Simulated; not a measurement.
# Na: a trial structure relaxed, part 2 of 4

Aim: relax Na from this start, alpha-boron type (R-3m, No. 166), and see where it ends.

DFT PBE, scalar-relativistic, plane waves, PAW. Earlier steps stand in the parts before.

## 3. Rough relaxation on the coarse mesh

The input, input.yaml:

```yaml
crystal:
  lattice:
    - [4.3063170215, 2.4862532916, 7.3440023585]
    - [-4.3063170215, 2.4862532916, 7.3440023585]
    - [0.0, -4.9725065831, 7.3440023585]
  atoms:
    - { symbol: Na, position: [0.01019, 0.65361, 0.01019] }
    - { symbol: Na, position: [0.01019, 0.01019, 0.65361] }
    - { symbol: Na, position: [0.65361, 0.01019, 0.01019] }
    - { symbol: Na, position: [0.98981, 0.34639, 0.98981] }
    - { symbol: Na, position: [0.34639, 0.98981, 0.98981] }
    - { symbol: Na, position: [0.98981, 0.98981, 0.34639] }
    - { symbol: Na, position: [0.22118, 0.6306, 0.22118] }
    - { symbol: Na, position: [0.22118, 0.22118, 0.6306] }
    - { symbol: Na, position: [0.6306, 0.22118, 0.22118] }
    - { symbol: Na, position: [0.77882, 0.3694, 0.77882] }
    - { symbol: Na, position: [0.3694, 0.77882, 0.77882] }
    - { symbol: Na, position: [0.77882, 0.77882, 0.3694] }
basis:
  ecutwfc: 420
kpoints:
  mp_grid: { grid: [3, 3, 3] }
hamiltonian:
  xc: pbe
scf:
  occupations: { method: gaussian, width: 0.1 }
  lower_state_search: "off"
output:
  forces: true
  stress: true
  eigenvalues: true
relax:
  adjacent_minimum: "off"
  f_tol: 0.04
  max_steps: 70
  cell: { stress_tol: 0.4 }
```

The log of the run:

```text
Warning: RAYON_NUM_THREADS=1 ignored (pool sized by the plan → 1); use --threads N
Engine: dft, x86_64-unknown-linux-gnu
Pseudopotentials: kind: paw
Pseudopotential: Na, paw, valence charge 9, recommended cutoff 420 eV (normal), Na.paw
Functional definition: PBE
  parameter kappa = 0.804
  parameter beta = 0.06672455060314922
  exchange = pbe_x(kappa = kappa, mu = beta*pi^2/3)
  correlation = pbe_c(beta = beta)
Crystal: 12 atoms, lattice volume = 471.776 Å³
Basis set: ecut = 420 eV, 9211 PW (Γ), exchange–correlation on 120×120×120 points (8 copies of the dense FFT grid, shifted against one another)
Bands: 66, of which v1, the nominal top of the filled ones, is band 54 counted from 1 (53 counted from 0)
Symmetry: 12 space group operations
Space group: R-3m (ITA 166), of the structure as read, at distance tolerance 7.8e-5 Å
k-points: 6 of 27
Non-local potential: Na, projectors of the file, l = 0: 3, l = 1: 2, l = 2: 1
PAW form: soft (Blöchl's): semilocal exchange-correlation on the pseudo side does not see the compensation charge
PAW one-centre angular grid: Na, 110 points (default); XC on 64 Gauss nodes
Initial density: superposition of atomic densities (neutral atoms: chi_scale 0, normalization atom), corrected by the library's trained network
Initial wavefunctions: pseudopotential atomic-orbital guess
Functional: x = pbe(κ = 0.804, μ = 0.2195149727645171), c = pbe(β = 0.06672455060314922)
SCF iter   1: F=—  HF=-17833.144373 eV  |F-HF|=—  |Δ(HF+E_count)|=         —  Δρ=1.09e-3  dr2=2.94e-2  ethr=1.77e-3  ⟨swp⟩=12.0  Hψ=1749  notcnv=0
preconditioner: auto → LDOS  [insulator: Δε(μ)=0.348 eV  Ē_g=3.085 eV  σ=0.100 eV  W_gap=0.65  n_scr=64 (ndim 8)  ℏωp=5.9 eV  f_vac=0.071  D(μ)=2.85/eV (n_scr^D=14)  ε∞_Penn≈4.7  β→1.0]
SCF iter   2: F=—  HF=-17833.135100 eV  |F-HF|=—  |Δ(HF+E_count)|=   9.27e-3  Δρ=5.45e-4  dr2=6.10e-3  ethr=2.72e-5  ⟨swp⟩=2.8  Hψ=752  notcnv=0
SCF iter   3: F=—  HF=-17833.133762 eV  |F-HF|=—  |Δ(HF+E_count)|=   1.34e-3  Δρ=1.81e-4  dr2=3.53e-4  ethr=5.65e-6  ⟨swp⟩=3.0  Hψ=701  notcnv=0
SCF iter   4: F=—  HF=-17833.133729 eV  |F-HF|=—  |Δ(HF+E_count)|=   3.36e-5  Δρ=4.29e-5  dr2=1.97e-5  ethr=3.27e-7  ⟨swp⟩=2.0  Hψ=520  notcnv=0
SCF iter   5: F=—  HF=-17833.133734 eV  |F-HF|=—  |Δ(HF+E_count)|=   5.54e-6  Δρ=2.06e-5  dr2=2.15e-6  ethr=1.83e-8  ⟨swp⟩=2.0  Hψ=607  notcnv=0
SCF iter   6: F=—  HF=-17833.133734 eV  |F-HF|=—  |Δ(HF+E_count)|=   4.00e-7  Δρ=4.50e-6  dr2=1.21e-7  ethr=1.99e-9  ⟨swp⟩=2.0  Hψ=674  notcnv=0
SCF iter   7: F=-17833.133734 eV  HF=-17833.133734 eV  |F-HF|=4.82e-9  |Δ(HF+E_count)|=   2.50e-8  Δρ=8.31e-7  dr2=5.90e-9  ethr=9.26e-11  ⟨swp⟩=9.7  Hψ=1464  notcnv=0
SCF 1 converged in 7 iterations: F = -17833.133734 eV  dr2 = 5.90e-9
relax step   1: F+E_penalty+E_count = -17833.13373380 eV  Δ(F+E_penalty+E_count) = +0.000e0 eV  max|allowed force component| = 5.465e-1 eV/Å  Δτ_max = 0.0000 Å  P = +2.197 GPa  Ω = 471.776 Å³  (7 SCF iters, dr2 threshold 1.00e-7 eV, accepted)
Crystal: 12 atoms, lattice volume = 505.210 Å³
Basis set: ecut = 420 eV, 9895 PW (Γ), exchange–correlation on 120×120×120 points (8 copies of the dense FFT grid, shifted against one another)
Initial density: handed on by an earlier stage of this run
Initial wavefunctions: those handed on with the density
iter 1 solved again at ethr=4.70e-5 eV; its pass at ethr=3.10e-3 eV (dr2=5.08e-2 eV) is discarded
SCF iter   1: F=—  HF=-17833.864340 eV  |F-HF|=—  |Δ(HF+E_count)|=         —  Δρ=1.22e-3  dr2=5.04e-2  ethr=4.70e-5  ⟨swp⟩=1.8  Hψ=1832  notcnv=0
preconditioner: auto → LDOS  [metal: Δε(μ)=0.059 eV  Ē_g=2.943 eV  σ=0.100 eV  W_gap=0.32  n_scr=70 (ndim 8)  ℏωp=5.7 eV  f_vac=0.074  D(μ)=1.97/eV (n_scr^D=2)  β→1.0]
SCF iter   2: F=—  HF=-17833.859617 eV  |F-HF|=—  |Δ(HF+E_count)|=   4.72e-3  Δρ=8.47e-4  dr2=2.65e-2  ethr=4.67e-5  ⟨swp⟩=3.0  Hψ=698  notcnv=0
SCF iter   3: F=—  HF=-17833.852711 eV  |F-HF|=—  |Δ(HF+E_count)|=   6.91e-3  Δρ=1.60e-4  dr2=5.92e-4  ethr=2.46e-5  ⟨swp⟩=2.0  Hψ=432  notcnv=0
SCF iter   4: F=—  HF=-17833.852674 eV  |F-HF|=—  |Δ(HF+E_count)|=   3.70e-5  Δρ=4.13e-5  dr2=3.43e-5  ethr=5.48e-7  ⟨swp⟩=2.0  Hψ=434  notcnv=0
SCF iter   5: F=—  HF=-17833.852676 eV  |F-HF|=—  |Δ(HF+E_count)|=   1.57e-6  Δρ=1.13e-5  dr2=2.11e-6  ethr=3.17e-8  ⟨swp⟩=2.0  Hψ=436  notcnv=0
SCF iter   6: F=-17833.852676 eV  HF=-17833.852676 eV  |F-HF|=2.42e-8  |Δ(HF+E_count)|=   1.22e-7  Δρ=3.08e-6  dr2=7.22e-8  ethr=1.11e-9  ⟨swp⟩=6.3  Hψ=1413  notcnv=0
SCF 2 converged in 6 iterations: F = -17833.852676 eV  dr2 = 7.22e-8
relax step   2: F+E_penalty+E_count = -17833.85267609 eV  Δ(F+E_penalty+E_count) = -7.189e-1 eV  max|allowed force component| = 2.701e-1 eV/Å  Δτ_max = 0.0988 Å  P = +1.290 GPa  Ω = 505.210 Å³  energy of the carried Pulay correction = -3.535e-4 eV  (6 SCF iters, dr2 threshold 1.20e-6 eV, accepted)
Crystal: 12 atoms, lattice volume = 557.117 Å³
Basis set: ecut = 420 eV, 10815 PW (Γ), exchange–correlation on 120×120×120 points (8 copies of the dense FFT grid, shifted against one another)
iter 1 solved again at ethr=5.50e-5 eV; its pass at ethr=3.10e-3 eV (dr2=5.94e-2 eV) is discarded
SCF iter   1: F=—  HF=-17834.315168 eV  |F-HF|=—  |Δ(HF+E_count)|=         —  Δρ=1.22e-3  dr2=5.94e-2  ethr=5.50e-5  ⟨swp⟩=1.8  Hψ=1866  notcnv=0
preconditioner: auto → LDOS  [metal: Δε(μ)=0.006 eV  Ē_g=2.777 eV  σ=0.100 eV  W_gap=0.03  n_scr=70 (ndim 8)  ℏωp=5.4 eV  f_vac=0.080  D(μ)=1.99/eV (n_scr^D=2)  β→1.0]
SCF iter   2: F=—  HF=-17834.304970 eV  |F-HF|=—  |Δ(HF+E_count)|=   1.02e-2  Δρ=6.20e-4  dr2=1.19e-2  ethr=5.50e-5  ⟨swp⟩=2.0  Hψ=434  notcnv=0
SCF iter   3: F=—  HF=-17834.302373 eV  |F-HF|=—  |Δ(HF+E_count)|=   2.60e-3  Δρ=1.30e-4  dr2=4.50e-4  ethr=1.10e-5  ⟨swp⟩=2.0  Hψ=432  notcnv=0
SCF iter   4: F=—  HF=-17834.302285 eV  |F-HF|=—  |Δ(HF+E_count)|=   8.74e-5  Δρ=4.20e-5  dr2=1.69e-5  ethr=4.17e-7  ⟨swp⟩=2.2  Hψ=469  notcnv=0
SCF iter   5: F=—  HF=-17834.302285 eV  |F-HF|=—  |Δ(HF+E_count)|=   6.92e-7  Δρ=2.06e-5  dr2=1.72e-6  ethr=1.11e-9  ⟨swp⟩=9.3  Hψ=1872  notcnv=0
SCF iter   6: F=-17834.302284 eV  HF=-17834.302284 eV  |F-HF|=3.08e-8  |Δ(HF+E_count)|=   4.00e-7  Δρ=2.24e-6  dr2=3.97e-8  ethr=1.11e-9  ⟨swp⟩=4.8  Hψ=1257  notcnv=0
SCF 3 converged in 6 iterations: F = -17834.302284 eV  dr2 = 3.97e-8
relax step   3: F+E_penalty+E_count = -17834.30228435 eV  Δ(F+E_penalty+E_count) = -4.496e-1 eV  max|allowed force component| = 9.880e-2 eV/Å  Δτ_max = 0.1156 Å  P = +0.447 GPa  Ω = 557.117 Å³  energy of the carried Pulay correction = -8.571e-4 eV  (6 SCF iters, dr2 threshold 1.20e-6 eV, accepted)
[... from here on, the SCF cycles and remarks between the steps are left out ...]
relax step   4: F+E_penalty+E_count = -17834.42599668 eV  Δ(F+E_penalty+E_count) = -1.237e-1 eV  max|allowed force component| = 2.668e-2 eV/Å  Δτ_max = 0.2000 Å  P = -0.050 GPa  Ω = 591.842 Å³  energy of the carried Pulay correction = -1.167e-3 eV  (6 SCF iters, dr2 threshold 6.65e-7 eV, accepted)
relax step   5: F+E_penalty+E_count = -17834.45777758 eV  Δ(F+E_penalty+E_count) = -3.178e-2 eV  max|allowed force component| = 3.774e-2 eV/Å  Δτ_max = 0.1030 Å  P = -0.134 GPa  Ω = 593.489 Å³  energy of the carried Pulay correction = -1.181e-3 eV  (7 SCF iters, accepted)
relax step   6: F+E_penalty+E_count = -17834.55224752 eV  Δ(F+E_penalty+E_count) = -9.447e-2 eV  max|allowed force component| = 7.295e-2 eV/Å  Δτ_max = 0.1955 Å  P = -0.146 GPa  Ω = 580.993 Å³  energy of the carried Pulay correction = -1.072e-3 eV  (7 SCF iters, accepted)
relax step   7: F+E_penalty+E_count = -17834.68172196 eV  Δ(F+E_penalty+E_count) = -1.295e-1 eV  max|allowed force component| = 9.446e-2 eV/Å  Δτ_max = 0.1979 Å  P = -0.128 GPa  Ω = 566.913 Å³  energy of the carried Pulay correction = -9.465e-4 eV  (6 SCF iters, dr2 threshold 3.33e-7 eV, accepted)
relax step   8: F+E_penalty+E_count = -17834.78720442 eV  Δ(F+E_penalty+E_count) = -1.055e-1 eV  max|allowed force component| = 5.283e-2 eV/Å  Δτ_max = 0.2000 Å  P = -0.156 GPa  Ω = 562.019 Å³  energy of the carried Pulay correction = -9.020e-4 eV  (6 SCF iters, dr2 threshold 5.58e-7 eV, accepted)
relax step   9: F+E_penalty+E_count = -17834.86908222 eV  Δ(F+E_penalty+E_count) = -8.188e-2 eV  max|allowed force component| = 3.025e-2 eV/Å  Δτ_max = 0.1218 Å  P = +0.063 GPa  Ω = 545.737 Å³  energy of the carried Pulay correction = -7.510e-4 eV  (6 SCF iters, dr2 threshold 1.74e-7 eV, accepted)
relax step  10: F+E_penalty+E_count = -17834.94176468 eV  Δ(F+E_penalty+E_count) = -7.268e-2 eV  max|allowed force component| = 3.980e-2 eV/Å  Δτ_max = 0.1238 Å  P = +0.062 GPa  Ω = 539.465 Å³  energy of the carried Pulay correction = -6.916e-4 eV  (7 SCF iters, accepted)
Basis set: ecut = 420 eV, 10569 PW (Γ), exchange–correlation on 128×128×128 points (8 copies of the dense FFT grid, shifted against one another)
Initial wavefunctions: pseudopotential atomic-orbital guess (no wavefunctions were taken with the density)
iter 1 solved again at ethr=9.89e-7 eV; its pass at ethr=3.10e-3 eV (dr2=1.07e-3 eV) is discarded
SCF iter   1: F=—  HF=-17834.889051 eV  |F-HF|=—  |Δ(HF+E_count)|=         —  Δρ=5.59e-4  dr2=7.35e-4  ethr=9.89e-7  ⟨swp⟩=3.0  Hψ=2551  notcnv=0
preconditioner: auto → LDOS  [metal: Δε(μ)=0.106 eV  Ē_g=2.797 eV  σ=0.100 eV  W_gap=0.45  n_scr=70 (ndim 8)  ℏωp=5.5 eV  f_vac=0.042  D(μ)=5.04/eV (n_scr^D=14)  β→1.0]
SCF iter   2: F=—  HF=-17834.944559 eV  |F-HF|=—  |Δ(HF+E_count)|=   5.55e-2  Δρ=1.00e-4  dr2=4.99e-4  ethr=6.81e-7  ⟨swp⟩=4.0  Hψ=696  notcnv=0
SCF iter   3: F=—  HF=-17834.944192 eV  |F-HF|=—  |Δ(HF+E_count)|=   3.67e-4  Δρ=6.59e-5  dr2=1.01e-4  ethr=4.62e-7  ⟨swp⟩=2.0  Hψ=427  notcnv=0
SCF iter   4: F=—  HF=-17834.944440 eV  |F-HF|=—  |Δ(HF+E_count)|=   2.48e-4  Δρ=3.49e-5  dr2=4.09e-5  ethr=9.38e-8  ⟨swp⟩=1.8  Hψ=408  notcnv=0
SCF iter   5: F=—  HF=-17834.944506 eV  |F-HF|=—  |Δ(HF+E_count)|=   6.56e-5  Δρ=1.57e-5  dr2=6.56e-6  ethr=3.79e-8  ⟨swp⟩=2.0  Hψ=431  notcnv=0
SCF iter   6: F=—  HF=-17834.944375 eV  |F-HF|=—  |Δ(HF+E_count)|=   1.30e-4  Δρ=3.80e-6  dr2=5.55e-7  ethr=6.07e-9  ⟨swp⟩=2.0  Hψ=432  notcnv=0
SCF iter   7: F=-17834.944375 eV  HF=-17834.944375 eV  |F-HF|=1.93e-10  |Δ(HF+E_count)|=   1.18e-8  Δρ=4.92e-7  dr2=2.23e-9  ethr=7.11e-12  ⟨swp⟩=4.7  Hψ=1669  notcnv=0
SCF 11 converged in 7 iterations: F = -17834.944375 eV  dr2 = 2.23e-9
relax step  11: F+E_penalty+E_count = -17834.94437526 eV  Δ(F+E_penalty+E_count) = -2.611e-3 eV  max|allowed force component| = 3.978e-2 eV/Å  Δτ_max = 0.0000 Å  P = +0.080 GPa  Ω = 539.465 Å³  stress off target by 1.45e-1 GPa  SCF on the basis re-selected at this cell (its energy is not comparable with the rows above)  (7 SCF iters)
basis re-selected at this cell: Δ(F+E_penalty+E_count) = -2.611e-3 eV, ΔP = +0.017 GPa vs the last step (what re-selecting the basis moved, of the pressure what is left beyond the Pulay correction that the steps carried, after the strain that the cell walked since its last selection, with what the two solves' SCF thresholds leave and, on support functions, any second-order correction that the steps lacked; it is no measure of the basis error at this ecutwfc). The dense FFT grid was sized anew with the basis: this SCF ran on 64×64×64 points, the steps before it on 60×60×60, so part of this shift can come from that change (see relax.cell in the input reference). This SCF's stress stands 1.45e-1 GPa from its target on what of the cell is left free (relax.cell.stress_tol is 4.00e-1 GPa) and its largest allowed force component is 3.98e-2 eV/Å (relax.f_tol is 4.00e-2 eV/Å): within both
SCF converged after 7 iterations
Free energy (F): -17834.944375 eV
Harris-Foulkes:  -17834.944375 eV  (|F-HF|=1.93e-10)
Internal energy: -17834.918815 eV  (E = F + TS)
E sigma→0 (E₀):  -17834.931595 eV
Entropy (-TS):   -0.025561 eV (-2.130 meV/atom)
Fermi energy:    0.942273 eV
--- Per-component energies (eV) ---
  E_band       = -2999.464703
  E_kinetic    = 1440.443203
  E_local      = -18669.485432  (includes V_loc(G=0)·N_el)
  E_nonlocal   = 1381.441650
  E_hartree    = 6958.227685
  E_xc         = -458.249015
  E_vxc        = -588.727753  (∫ρ·V_xc dr)
  E_paw        = -3158.176360  (= ΣΔE_a)
  E_vpaw       = -479.590528  (= ΣTr[D̂ρ^β])
  E_aug_tail   = -0.000349  (compensation charges beyond the density's cutoff)
  E_ewald      = -5329.120196
  E_smearing   = -0.025561  (= −TS)
  E_closure    = 0.000000  (closes the sum)
  Σ components = -17834.944375   (vs F -17834.944375, Δ=0.00e0)
--- Forces (eV/Å), atoms counted from 1 ---
  atom   1  Na     0.01356981    -0.00783453     0.01862155
  atom   2  Na    -0.00000000     0.01566907     0.01862155
  atom   3  Na    -0.01356981    -0.00783453     0.01862155
  atom   4  Na    -0.01356981     0.00783453    -0.01862155
  atom   5  Na     0.01356981     0.00783453    -0.01862155
  atom   6  Na     0.00000000    -0.01566907    -0.01862155
  atom   7  Na     0.00699026    -0.00403583     0.03977810
  atom   8  Na     0.00000000     0.00807166     0.03977810
  atom   9  Na    -0.00699026    -0.00403583     0.03977810
  atom  10  Na    -0.00699026     0.00403583    -0.03977810
  atom  11  Na     0.00699026     0.00403583    -0.03977810
  atom  12  Na     0.00000000    -0.00807166    -0.03977810
  max |Σ_I F_I| component: 1.81e-18 eV/Å
--- Stress (GPa, compression-positive) ---
        0.145451      -0.000000      -0.000000
       -0.000000       0.145451      -0.000000
       -0.000000      -0.000000      -0.052402
  P = ⅓ Tr σ = 0.0795 GPa (0.795 kbar)
--- Band table (eV; the first three rows and the last of 6) ---
  k-point 0: bands = ["-52.3200", "-52.3185", "-52.3185", "-52.3176", "-52.3162", "-52.3162", "-52.2369", "-52.2361", "-52.2357", "-52.2357", "-52.2353", "-52.2353", "-24.2689", "-24.2628", "-24.2628", "-24.2584", "-24.2524", "-24.2470", "-24.2470", "-24.2430", "-24.2430", "-24.2350", "-24.2350", "-24.2345", "-24.2294", "-24.2287", "-24.2281", "-24.2281", "-24.2208", "-24.2208", "-24.1748", "-24.1686", "-24.1630", "-24.1630", "-24.1605", "-24.1605", "-24.1597", "-24.1542", "-24.1537", "-24.1537", "-24.1530", "-24.1530", "-24.1519", "-24.1492", "-24.1492", "-24.1452", "-24.1452", "-24.1411", "-1.9647", "0.2923", "0.4833", "0.6589", "0.6589", "0.8317", "0.8934", "0.8934", "1.4228", "1.6722", "1.6722", "1.7186", "1.7186", "1.7921", "2.0932", "4.3954", "4.3954", "4.8468"]
  k-point 1: bands = ["-52.3198", "-52.3190", "-52.3185", "-52.3171", "-52.3164", "-52.3162", "-52.2367", "-52.2363", "-52.2358", "-52.2357", "-52.2353", "-52.2352", "-24.2677", "-24.2644", "-24.2628", "-24.2569", "-24.2538", "-24.2467", "-24.2466", "-24.2448", "-24.2436", "-24.2348", "-24.2336", "-24.2322", "-24.2312", "-24.2300", "-24.2282", "-24.2252", "-24.2219", "-24.2211", "-24.1736", "-24.1700", "-24.1638", "-24.1626", "-24.1597", "-24.1593", "-24.1591", "-24.1572", "-24.1549", "-24.1538", "-24.1535", "-24.1523", "-24.1499", "-24.1487", "-24.1477", "-24.1459", "-24.1447", "-24.1429", "-1.6514", "-0.7329", "0.2664", "0.3463", "0.5015", "0.7283", "0.8625", "0.9364", "1.4580", "1.7990", "1.9331", "2.7654", "2.8868", "3.0854", "3.2109", "3.3637", "3.4588", "3.6530"]
  k-point 2: bands = ["-52.3198", "-52.3190", "-52.3185", "-52.3171", "-52.3164", "-52.3161", "-52.2367", "-52.2363", "-52.2358", "-52.2357", "-52.2353", "-52.2352", "-24.2677", "-24.2644", "-24.2627", "-24.2571", "-24.2538", "-24.2468", "-24.2466", "-24.2448", "-24.2436", "-24.2348", "-24.2330", "-24.2327", "-24.2306", "-24.2301", "-24.2282", "-24.2258", "-24.2223", "-24.2207", "-24.1736", "-24.1700", "-24.1640", "-24.1626", "-24.1593", "-24.1593", "-24.1592", "-24.1572", "-24.1550", "-24.1540", "-24.1533", "-24.1523", "-24.1500", "-24.1487", "-24.1476", "-24.1459", "-24.1447", "-24.1429", "-1.5735", "-0.4394", "-0.2409", "-0.0209", "0.0039", "0.4240", "1.8600", "1.8696", "2.0193", "2.0298", "2.1574", "2.4292", "2.5427", "2.7796", "2.9532", "3.2286", "3.4430", "3.6712"]
  k-point 5: bands = ["-52.3198", "-52.3190", "-52.3185", "-52.3171", "-52.3163", "-52.3161", "-52.2367", "-52.2363", "-52.2358", "-52.2357", "-52.2353", "-52.2352", "-24.2676", "-24.2644", "-24.2628", "-24.2569", "-24.2541", "-24.2469", "-24.2469", "-24.2444", "-24.2434", "-24.2347", "-24.2335", "-24.2319", "-24.2306", "-24.2302", "-24.2282", "-24.2259", "-24.2220", "-24.2210", "-24.1735", "-24.1700", "-24.1640", "-24.1627", "-24.1596", "-24.1592", "-24.1590", "-24.1570", "-24.1551", "-24.1540", "-24.1535", "-24.1522", "-24.1499", "-24.1487", "-24.1476", "-24.1459", "-24.1447", "-24.1429", "-1.3048", "-0.9207", "-0.6313", "0.0857", "0.2404", "1.1477", "1.3991", "1.5748", "1.7877", "1.9146", "2.1528", "2.6079", "3.2017", "3.3879", "3.5090", "3.5208", "3.6036", "3.6906"]
--- Relaxed structure (10 steps of the walk, 10 accepted, 1 SCFs on fresh bases) ---
  F+E_penalty+E_count = -17834.94437526 eV   max|allowed force component| = 3.978e-2 eV/Å   (the final SCF, on the basis selected at the relaxed cell)
  cell:  # Å, volume = 539.4653 Å³
    - [4.428889340387789, 2.5570204529019716, 7.939318770526562]
    - [-4.428889340387789, 2.5570204529019716, 7.939318770526562]
    - [3.826608993476248e-33, -5.1140409057498895, 7.939318770543971]
  atoms:
    - { symbol: Na, position: [0.10023535394444416, 0.48878693006777973, 0.1002353539444443] }
    - { symbol: Na, position: [0.10023535394444433, 0.10023535394444433, 0.4887869300677796] }
    - { symbol: Na, position: [0.4887869300677797, 0.10023535394444422, 0.1002353539444443] }
    - { symbol: Na, position: [0.899764646055556, 0.5112130699322204, 0.8997646460555558] }
    - { symbol: Na, position: [0.5112130699322204, 0.8997646460555558, 0.8997646460555557] }
    - { symbol: Na, position: [0.8997646460555553, 0.8997646460555553, 0.5112130699322199] }
    - { symbol: Na, position: [0.24204788149077455, 0.6419790979682978, 0.24204788149077466] }
    - { symbol: Na, position: [0.2420478814907747, 0.2420478814907747, 0.6419790979682976] }
    - { symbol: Na, position: [0.6419790979682978, 0.24204788149077455, 0.24204788149077466] }
    - { symbol: Na, position: [0.7579521185092253, 0.3580209020317022, 0.7579521185092252] }
    - { symbol: Na, position: [0.3580209020317022, 0.7579521185092253, 0.7579521185092253] }
    - { symbol: Na, position: [0.7579521185092252, 0.7579521185092252, 0.35802090203170234] }
```

Wall time 98 s (1 thread of an x86-64 CPU, shared host); peak memory 0.76 GiB.

Step by step:

```csv
step,energy from step 1 (eV/cell),largest force component (eV/Å),pressure (GPa),volume (Å³)
1,0.0000,0.5465,2.20,471.78
2,-0.7189,0.2701,1.29,505.21
3,-1.1686,0.0988,0.45,557.12
4,-1.2923,0.0267,-0.05,591.84
5,-1.3240,0.0377,-0.13,593.49
6,-1.4185,0.0730,-0.15,580.99
7,-1.5480,0.0945,-0.13,566.91
8,-1.6535,0.0528,-0.16,562.02
9,-1.7353,0.0303,0.06,545.74
10,-1.8080,0.0398,0.06,539.47
11,-1.8106,0.0398,0.08,539.47
```

Step 1 is the start. Step 11 repeats the geometry before it on a plane-wave basis chosen anew for that cell, so its energy need not be comparable with the rows above.

Lengths and angles in the start's conventional setting:

|  | before | after | change |
| --- | --- | --- | --- |
| a (Å) | 8.613 | 8.858 | +2.8 % |
| b (Å) | 8.613 | 8.858 | +2.8 % |
| c (Å) | 22.032 | 23.818 | +8.1 % |
| volume (Å³/atom) | 39.31 | 44.96 | +14.3 % |
| shortest distance (Å) | 2.927 | 3.214 | +9.8 % |
| space group (0.01 Å) | R-3m | R-3m | same |

The run keeps the 12 symmetry operations of the start, so it could not have lowered the symmetry.

(Continued in part 3 of 4.)
